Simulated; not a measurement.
# NCO (nco radical): UCCSD/cc-pVTZ

What is the electronic atomisation energy of NCO (nco radical) at UCCSD/cc-pVTZ? 

The calculation is run with an electronic-structure code.

61 further runs of the same task are left out: 9 that didn't finish, 52 set aside as unsound or not needed.

## 1. The molecule

NCO: 3 atoms, total charge 0, spin state doublet. SMILES: `[N]=C=O`. The coordinates come from a PBE0-D4/def2-TZVP relaxation.

Bond lengths: N1–C2 1.222 Å, C2–O3 1.171 Å. Angles: N1–C2–O3 180.0°.

## 2. A single-point energy at UCCSD/cc-pVTZ

File molecule.yaml:

```yaml
crystal:
  periodic: [false, false, false]
  atoms:
    - symbol: "N"
      position_ang: [0.968200, 0.423100, 0.579200]
    - symbol: C
      position_ang: [-0.013800, -0.006000, -0.008300]
    - symbol: O
      position_ang: [-0.954400, -0.417100, -0.571000]
basis:
  gaussian: {orbitals: cc-pVTZ}
total_charge: 0
magnetization: {spin_polarized: true, initial_magnetization: 1}
correlation: {method: ccsd, frozen_orbitals: {C: 1, "N": 1, O: 1}}
accuracy: high
scf: {omitted_lower_state_checks: [cluster_reference, increment]}
```

The run is started by

```bash
$ dft run molecule.yaml --threads 1 --pin off --max-ram 3480MiB --events-out events.jsonl --progress --plain --runs-dir runs
```

Output:

```text
Warning: RAYON_NUM_THREADS=1 ignored (pool sized by the plan → 1); use --threads N
Functional definition: HF
  name "HF"
  exchange = exact_x
  correlation = 0
these checks for a lower state are left out or cut short: cluster_reference, increment
1344 factors; integrals over basis functions are off by at most 2.8e-9 eV
mean field evaluation 1: about -4547.6424 eV, gradient 2.0e1 eV
mean field evaluation 2: about -4547.6456 eV, gradient 2.0e1 eV
mean field evaluation 4: about -4549.3906 eV, gradient 2.9e0 eV
mean field evaluation 8: about -4549.4910 eV, gradient 2.9e-1 eV
mean field evaluation 16: about -4548.1384 eV, gradient 1.1e1 eV
mean field evaluation 32: about -4549.4974 eV, gradient 1.3e-1 eV
mean field evaluation 64: about -4549.4975 eV, gradient 9.8e-3 eV
mean field evaluation 96: about -4549.4975 eV, gradient 2.3e-5 eV
mean field evaluation 128: about -4549.4975 eV, gradient 1.5e-8 eV
mean field evaluation 160: about -4549.4975 eV, gradient 3.6e-9 eV
mean field evaluation 192: about -4549.4442 eV, gradient 2.3e0 eV
mean field -4549.49750482 eV, -167.1909495419 hartree, gradient 3.0e-8 eV, S^2 0.838181; 9 other end points of the search recorded, 0 dependent functions left out
3 core orbitals not correlated: weight in the atoms' cores, before any rotation towards them, 1.000 or more for the frozen orbitals, at most 0.000 for the correlated occupied ones
reference -4549.49750482 eV, -167.1909495419 hartree; 8, 7 occupied and 79, 80 virtual orbitals, 1344 factors
second order -14.15301627 eV of doubles, -0.00000000 eV of singles
cycle   1  -13.89410437 eV  change    2.6e-1 eV  update   1.1e-1
cycle   2  -14.36142220 eV  change   -4.7e-1 eV  update   3.9e-2
cycle   3  -14.51231727 eV  change   -1.5e-1 eV  update   2.4e-2
cycle   4  -14.51199834 eV  change    3.2e-4 eV  update   8.4e-3
cycle   5  -14.50919836 eV  change    2.8e-3 eV  update   3.7e-3
cycle   6  -14.51179738 eV  change   -2.6e-3 eV  update   1.2e-3
cycle   7  -14.51194320 eV  change   -1.5e-4 eV  update   6.2e-4
cycle   8  -14.51217839 eV  change   -2.4e-4 eV  update   3.0e-4
cycle   9  -14.51218030 eV  change   -1.9e-6 eV  update   1.5e-4
cycle  10  -14.51210888 eV  change    7.1e-5 eV  update   6.4e-5
cycle  11  -14.51216388 eV  change   -5.5e-5 eV  update   2.5e-5
cycle  12  -14.51214911 eV  change    1.5e-5 eV  update   1.1e-5
cycle  13  -14.51216132 eV  change   -1.2e-5 eV  update   4.8e-6
cycle  14  -14.51215801 eV  change    3.3e-6 eV  update   2.5e-6
cycle  15  -14.51215626 eV  change    1.8e-6 eV  update   9.3e-7
cycle  16  -14.51215650 eV  change   -2.4e-7 eV  update   3.3e-7
cycle  17  -14.51215647 eV  change    2.5e-8 eV  update   1.2e-7
cycle  18  -14.51215663 eV  change   -1.6e-7 eV  update   5.9e-8
cycle  19  -14.51215665 eV  change   -1.5e-8 eV  update   3.0e-8
cycle  20  -14.51215606 eV  change    5.8e-7 eV  update   1.1e-7
cycle  21  -14.51215616 eV  change   -9.8e-8 eV  update   3.6e-8
cycle  22  -14.51215613 eV  change    3.1e-8 eV  update   1.2e-8
cycle  23  -14.51215614 eV  change   -6.9e-9 eV  update   5.4e-9
cycle  24  -14.51215614 eV  change   -3.8e-9 eV  update   3.0e-9
cycle  25  -14.51215614 eV  change    1.2e-9 eV  update   2.1e-9
cycle  26  -14.51215614 eV  change  -3.4e-10 eV  update   1.4e-9
Total energy: -4564.00966096 eV, -167.7242614434 hartree
Checks for a lower state left out: cluster_reference, increment
```

It took 51 s on 1 thread of Arm Neoverse V1, shared host; peak memory 0.72 GiB.

## 3. The C atom

File job.yaml:

```yaml
basis:
  gaussian:
    orbitals: cc-pVTZ
crystal:
  periodic: [false, false, false]
  atoms:
    - {symbol: C, position_ang: [0.000000, 0.000000, 0.000000]}
scf:
  omitted_lower_state_checks: [cluster_reference, increment]
magnetization:
  spin_polarized: true
  initial_magnetization: 2
correlation:
  method: ccsd
  frozen_orbitals: {C: 1}
accuracy: high
```

Run the same way, it converges to -37.77873 Eh (log not shown).

## 4. The N atom, same level

File job.yaml:

```yaml
crystal:
  periodic: [false, false, false]
  atoms:
    - {symbol: "N", position_ang: [0.000000, 0.000000, 0.000000]}
basis:
  gaussian:
    orbitals: cc-pVTZ
magnetization:
  spin_polarized: true
  initial_magnetization: 3
accuracy: high
correlation:
  method: ccsd
  frozen_orbitals: {"N": 1}
scf:
  omitted_lower_state_checks: [cluster_reference, increment]
```

Run the same way, it converges to -54.51243 Eh (log not shown).

## 5. The O atom at the same level

File molecule.yaml:

```yaml
crystal:
  periodic: [false, false, false]
  atoms:
    - symbol: O
      position_ang: [0.000000, 0.000000, 0.000000]
basis:
  gaussian: {orbitals: cc-pVTZ}
magnetization: {spin_polarized: true, initial_magnetization: 2}
correlation: {method: ccsd, frozen_orbitals: {O: 1}}
accuracy: high
scf: {omitted_lower_state_checks: [cluster_reference, increment]}
```

Run the same way, it converges to -74.97105 Eh (log not shown).

## 6. Outcome

Level: UCCSD/cc-pVTZ, 3 core orbitals frozen.

| quantity | value |
| --- | --- |
| molecule: total energy | -167.72426 Eh |
| molecule: correlation energy (3 core orbitals frozen) | -533.3 mEh |
| molecule: ⟨S²⟩ of the reference determinant | 0.838 |
| molecule: T1 diagnostic | 0.026 |
| C atom: total energy | -37.77873 Eh |
| C atom: correlation energy (1 core orbital frozen) | -87.2 mEh |
| C atom: ⟨S²⟩ of the reference determinant | 2.009 |
| C atom: T1 diagnostic | 0.008 |
| N atom: total energy | -54.51243 Eh |
| N atom: correlation energy (1 core orbital frozen) | -111.7 mEh |
| N atom: ⟨S²⟩ of the reference determinant | 3.756 |
| N atom: T1 diagnostic | 0.005 |
| O atom: total energy | -74.97105 Eh |
| O atom: correlation energy (1 core orbital frozen) | -159.3 mEh |
| O atom: ⟨S²⟩ of the reference determinant | 2.007 |
| O atom: T1 diagnostic | 0.005 |
| electronic atomisation energy | 12.573 eV |

**Reading.** Taking the molecule apart into free atoms costs 12.57 eV (290 kcal/mol), before zero-point energy and without spin-orbit coupling.
